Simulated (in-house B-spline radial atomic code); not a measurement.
# Rg³⁺: excited configurations, part 2 of 2

How much energy does it take to promote electrons of Rg³⁺ to other shells? Each configuration is solved by itself and compared with the reference.

Calculated with an in-house B-spline radial atomic code; scalar-relativistic (X2C) BHandHLYP, spin-polarised. How much energy does it take to promote electrons of Rg³⁺ to other shells? Each configuration is solved by itself and compared with the reference. Earlier steps stand in the parts before.

### 5 Run with [Rn] 5f14 6d6 7s1 7f1

The run's settings:

```ini
Z = 111
electrons = 108.0
configuration = [Rn] 5f14 6d6 7s1 7f1
hamiltonian = x2c
method = bhandhlyp
spin_polarised = True
nucleus = fermi
rms_radius = 6.0522139476378785
mass_number = 282
atomic_mass = 282.169343
speed_of_light = 137.035999084
exact_exchange = averaged over the configuration
```

Result record:

```text
{
  "status": "converged",
  "iterations": 10,
  "energy [hartree]": {"total": -45884.1051209, "kinetic": 64828.8803784, "nuclear": -126373.735332, "coulomb": 16361.4345834, "exact_exchange": -344.199510669, "xc": -356.485240111},
  "orbitals [hartree, bohr; first row names the columns]": [
    ["name", "occ", "eps", "<r>"],
    ["1s up", 1.0, -6871.4904, 0.0089262],
    ["1s down", 1.0, -6871.487, 0.0089262],
    ["2s up", 1.0, -1396.2746, 0.040629],
    ["2s down", 1.0, -1396.2628, 0.040629],
    ["2p up", 3.0, -1074.7715, 0.040821],
    ["2p down", 3.0, -1074.7605, 0.040821],
    ["3s up", 1.0, -376.31325, 0.10837],
    ["3s down", 1.0, -376.30774, 0.10838],
    ["3p up", 3.0, -289.87256, 0.11677],
    ["3p down", 3.0, -289.868, 0.11677],
    ["3d up", 5.0, -229.08663, 0.10937],
    ["3d down", 5.0, -229.07788, 0.10937],
    ["4s up", 1.0, -108.93614, 0.23296],
    ["4s down", 1.0, -108.92373, 0.23297],
    ["4p up", 3.0, -80.670202, 0.25837],
    ["4p down", 3.0, -80.660476, 0.25837],
    ["4d up", 5.0, -57.722614, 0.26937],
    ["4d down", 5.0, -57.709287, 0.26939],
    ["5s up", 1.0, -29.446403, 0.46357],
    ["5s down", 1.0, -29.417331, 0.46369],
    ["5p up", 3.0, -19.99457, 0.52992],
    ["5p down", 3.0, -19.969047, 0.53006],
    ["4f up", 7.0, -37.335272, 0.2564],
    ["4f down", 7.0, -37.327307, 0.25638],
    ["5d up", 5.0, -11.688432, 0.60396],
    ["5d down", 5.0, -11.661476, 0.60411],
    ["6s up", 1.0, -6.6682841, 0.95902],
    ["6s down", 1.0, -6.5687271, 0.95218],
    ["6p up", 3.0, -4.0815389, 1.1783],
    ["6p down", 3.0, -3.9026664, 1.163],
    ["5f up", 7.0, -4.2864573, 0.73043],
    ["5f down", 7.0, -4.2556046, 0.72545],
    ["6d up", 5.0, -1.9079624, 1.5826],
    ["6d down", 1.0, -1.7751705, 1.5977],
    ["7s up", 1.0, -1.716443, 2.1058],
    ["7f up", 1.0, -0.34644319, 6.6975]
  ],
  "sum_r [bohr^k]": {"-1": 1236.342, "1": 58.24188, "2": 101.6585},
  "energy_minus_base [hartree]": 1.13528467
}
```

It took 0.42 s on 1 thread, shared host.

### 6 [Xe] 4f14 5d9 5f14 6s2 6p6 6d6 7s2 8f1

Settings: those of step 5 with these lines changed.

```diff
@@ -2,3 +2,3 @@
 electrons = 108.0
-configuration = [Rn] 5f14 6d6 7s1 7f1
+configuration = [Xe] 4f14 5d9 5f14 6s2 6p6 6d6 7s2 8f1
 hamiltonian = x2c
```

Result record:

```text
{
  "status": "converged",
  "iterations": 10,
  "energy [hartree]": {"total": -45874.0082179, "kinetic": 64821.3110973, "nuclear": -126296.828628, "coulomb": 16300.3903468, "exact_exchange": -342.954531233, "xc": -355.92650232},
  "orbitals [hartree, bohr; first row names the columns]": [
    ["name", "occ", "eps", "<r>"],
    ["1s up", 1.0, -6872.2095, 0.0089262],
    ["1s down", 1.0, -6872.2093, 0.0089262],
    ["2s up", 1.0, -1397.0153, 0.040628],
    ["2s down", 1.0, -1396.9855, 0.040628],
    ["2p up", 3.0, -1075.5129, 0.040821],
    ["2p down", 3.0, -1075.4805, 0.04082],
    ["3s up", 1.0, -377.00326, 0.10837],
    ["3s down", 1.0, -376.98959, 0.10837],
    ["3p up", 3.0, -290.56019, 0.11677],
    ["3p down", 3.0, -290.54506, 0.11676],
    ["3d up", 5.0, -229.78256, 0.10936],
    ["3d down", 5.0, -229.75397, 0.10937],
    ["4s up", 1.0, -109.6012, 0.23292],
    ["4s down", 1.0, -109.567, 0.23295],
    ["4p up", 3.0, -81.328703, 0.25833],
    ["4p down", 3.0, -81.298805, 0.25833],
    ["4d up", 5.0, -58.380401, 0.2693],
    ["4d down", 5.0, -58.338169, 0.26947],
    ["5s up", 1.0, -30.068759, 0.46298],
    ["5s down", 1.0, -29.952541, 0.46274],
    ["5p up", 3.0, -20.589098, 0.52854],
    ["5p down", 3.0, -20.444327, 0.52865],
    ["4f up", 7.0, -37.992114, 0.2563],
    ["4f down", 7.0, -37.965294, 0.25624],
    ["5d up", 5.0, -12.245108, 0.60058],
    ["5d down", 4.0, -12.149145, 0.601],
    ["5f up", 7.0, -4.7783357, 0.71737],
    ["5f down", 7.0, -4.6755786, 0.71564],
    ["6s up", 1.0, -7.0439181, 0.9476],
    ["6s down", 1.0, -6.92363, 0.94165],
    ["6p up", 3.0, -4.3761949, 1.1554],
    ["6p down", 3.0, -4.1866023, 1.1471],
    ["6d up", 5.0, -2.1012105, 1.5261],
    ["6d down", 1.0, -1.974737, 1.5465],
    ["7s up", 1.0, -1.834008, 2.0582],
    ["7s down", 1.0, -1.7423054, 2.1134],
    ["8f up", 1.0, -0.24259845, 10.284]
  ],
  "sum_r [bohr^k]": {"-1": 1235.66, "1": 62.61706, "2": 172.7876},
  "energy_minus_base [hartree]": 11.2321877
}
```

Wall time 0.44 s (1 thread, shared host).

### 7 Run with [Xe] 4f14 5d9 5f14 6s2 6p6 6d6 7s2 7p1

Settings: those of step 6 with these lines changed.

```diff
@@ -2,3 +2,3 @@
 electrons = 108.0
-configuration = [Xe] 4f14 5d9 5f14 6s2 6p6 6d6 7s2 8f1
+configuration = [Xe] 4f14 5d9 5f14 6s2 6p6 6d6 7s2 7p1
 hamiltonian = x2c
```

Result record:

```text
{
  "status": "converged",
  "iterations": 10,
  "energy [hartree]": {"total": -45874.8818528, "kinetic": 64822.2663613, "nuclear": -126324.848685, "coulomb": 16326.7649894, "exact_exchange": -343.011868935, "xc": -356.052649352},
  "orbitals [hartree, bohr; first row names the columns]": [
    ["name", "occ", "eps", "<r>"],
    ["1s up", 1.0, -6871.9569, 0.0089262],
    ["1s down", 1.0, -6871.9559, 0.0089262],
    ["2s up", 1.0, -1396.7656, 0.040629],
    ["2s down", 1.0, -1396.7356, 0.040628],
    ["2p up", 3.0, -1075.2635, 0.040821],
    ["2p down", 3.0, -1075.2305, 0.04082],
    ["3s up", 1.0, -376.75556, 0.10837],
    ["3s down", 1.0, -376.7414, 0.10837],
    ["3p up", 3.0, -290.31271, 0.11677],
    ["3p down", 3.0, -290.29694, 0.11676],
    ["3d up", 5.0, -229.53474, 0.10936],
    ["3d down", 5.0, -229.506, 0.10937],
    ["4s up", 1.0, -109.35429, 0.23292],
    ["4s down", 1.0, -109.31921, 0.23295],
    ["4p up", 3.0, -81.08203, 0.25833],
    ["4p down", 3.0, -81.051147, 0.25833],
    ["4d up", 5.0, -58.133293, 0.26931],
    ["4d down", 5.0, -58.090622, 0.26947],
    ["5s up", 1.0, -29.823238, 0.46298],
    ["5s down", 1.0, -29.705442, 0.46275],
    ["5p up", 3.0, -20.343765, 0.52854],
    ["5p down", 3.0, -20.197556, 0.52866],
    ["4f up", 7.0, -37.744939, 0.2563],
    ["4f down", 7.0, -37.717834, 0.25624],
    ["5d up", 5.0, -11.99953, 0.60066],
    ["5d down", 4.0, -11.902664, 0.60103],
    ["5f up", 7.0, -4.5336578, 0.71757],
    ["5f down", 7.0, -4.4298646, 0.71584],
    ["6s up", 1.0, -6.8044097, 0.94746],
    ["6s down", 1.0, -6.6789941, 0.94199],
    ["6p up", 3.0, -4.1367606, 1.1562],
    ["6p down", 3.0, -3.944636, 1.148],
    ["6d up", 5.0, -1.86919, 1.5416],
    ["6d down", 1.0, -1.7393639, 1.5567],
    ["7s up", 1.0, -1.6464238, 2.1006],
    ["7s down", 1.0, -1.5226384, 2.1451],
    ["7p up", 1.0, -1.0611886, 2.7093]
  ],
  "sum_r [bohr^k]": {"-1": 1235.911, "1": 55.21271, "2": 62.37639},
  "energy_minus_base [hartree]": 10.3585528
}
```

It took 0.44 s on 1 thread, shared host.

### 8 Run with [Rn] 5f14 6d6 7s1 8p1

Settings: those of step 7 with these lines changed.

```diff
@@ -2,3 +2,3 @@
 electrons = 108.0
-configuration = [Xe] 4f14 5d9 5f14 6s2 6p6 6d6 7s2 7p1
+configuration = [Rn] 5f14 6d6 7s1 8p1
 hamiltonian = x2c
```

Result record:

```text
{
  "status": "converged",
  "iterations": 10,
  "energy [hartree]": {"total": -45884.2870317, "kinetic": 64829.1430528, "nuclear": -126377.447387, "coulomb": 16364.7120284, "exact_exchange": -344.201178846, "xc": -356.493546928},
  "orbitals [hartree, bohr; first row names the columns]": [
    ["name", "occ", "eps", "<r>"],
    ["1s up", 1.0, -6871.4573, 0.0089262],
    ["1s down", 1.0, -6871.4537, 0.0089262],
    ["2s up", 1.0, -1396.2428, 0.040629],
    ["2s down", 1.0, -1396.2308, 0.040629],
    ["2p up", 3.0, -1074.7398, 0.040821],
    ["2p down", 3.0, -1074.7285, 0.040821],
    ["3s up", 1.0, -376.28244, 0.10837],
    ["3s down", 1.0, -376.27688, 0.10838],
    ["3p up", 3.0, -289.84179, 0.11677],
    ["3p down", 3.0, -289.83716, 0.11677],
    ["3d up", 5.0, -229.05575, 0.10937],
    ["3d down", 5.0, -229.04706, 0.10937],
    ["4s up", 1.0, -108.90562, 0.23296],
    ["4s down", 1.0, -108.89295, 0.23297],
    ["4p up", 3.0, -80.6397, 0.25837],
    ["4p down", 3.0, -80.629694, 0.25837],
    ["4d up", 5.0, -57.691995, 0.26937],
    ["4d down", 5.0, -57.678529, 0.26939],
    ["5s up", 1.0, -29.416134, 0.46357],
    ["5s down", 1.0, -29.386733, 0.46369],
    ["5p up", 3.0, -19.964202, 0.52992],
    ["5p down", 3.0, -19.938459, 0.53006],
    ["4f up", 7.0, -37.304584, 0.2564],
    ["4f down", 7.0, -37.296642, 0.25638],
    ["5d up", 5.0, -11.657921, 0.60398],
    ["5d down", 5.0, -11.630886, 0.60411],
    ["6s up", 1.0, -6.6398552, 0.95895],
    ["6s down", 1.0, -6.5385688, 0.95227],
    ["6p up", 3.0, -4.0528997, 1.1781],
    ["6p down", 3.0, -3.8732348, 1.1631],
    ["5f up", 7.0, -4.256108, 0.73051],
    ["5f down", 7.0, -4.225159, 0.72551],
    ["6d up", 5.0, -1.8784338, 1.5823],
    ["6d down", 1.0, -1.7467386, 1.5997],
    ["7s up", 1.0, -1.6898381, 2.1028],
    ["8p up", 1.0, -0.52353545, 5.4015]
  ],
  "sum_r [bohr^k]": {"-1": 1236.375, "1": 56.9448, "2": 83.14824},
  "energy_minus_base [hartree]": 0.953373885
}
```

Run time: 0.42 s. Hardware: 1 thread, shared host.

### 9 The excitation energies

What follows sums up all 2 parts.

| net move | configuration | 2|M_S|+1 | energy above the reference (eV) | largest <r> (bohr) |
| --- | --- | --- | --- | --- |
| 6d → 8s | [Rn] 5f14 6d5 7s2 8s1 | 7 | 25.265 | 4.33 |
| 7s → 8p | [Rn] 5f14 6d6 7s1 8p1 | 7 | 25.943 | 5.40 |
| 7s → 7f | [Rn] 5f14 6d6 7s1 7f1 | 7 | 30.893 | 6.70 |
| 5d → 7p | [Xe] 4f14 5d9 5f14 6s2 6p6 6d6 7s2 7p1 | 7 | 281.87 | 2.71 |
| 5d → 8d | [Xe] 4f14 5d9 5f14 6s2 6p6 6d6 7s2 8d1 | 7 | 301.75 | 7.01 |
| 5d → 8f | [Xe] 4f14 5d9 5f14 6s2 6p6 6d6 7s2 8f1 | 7 | 305.64 | 10.3 |

At the bottom stands 6d → 8s (25.265 eV), at the top 5d → 8f (305.64 eV). 3 of them lie more than 60 % above minus the reference's highest level (38.679 eV), in the range where a state can decay by emitting an electron. Two partly filled shells share a symmetry and can mix in the average, which may lower the energy, for: 5d → 7p; 5d → 8d; 5d → 8f. The reference has 2|M_S|+1 = 5; 6 of the configurations differ from it in spin. These are spherical averages at the typed spins, not spectroscopic levels.
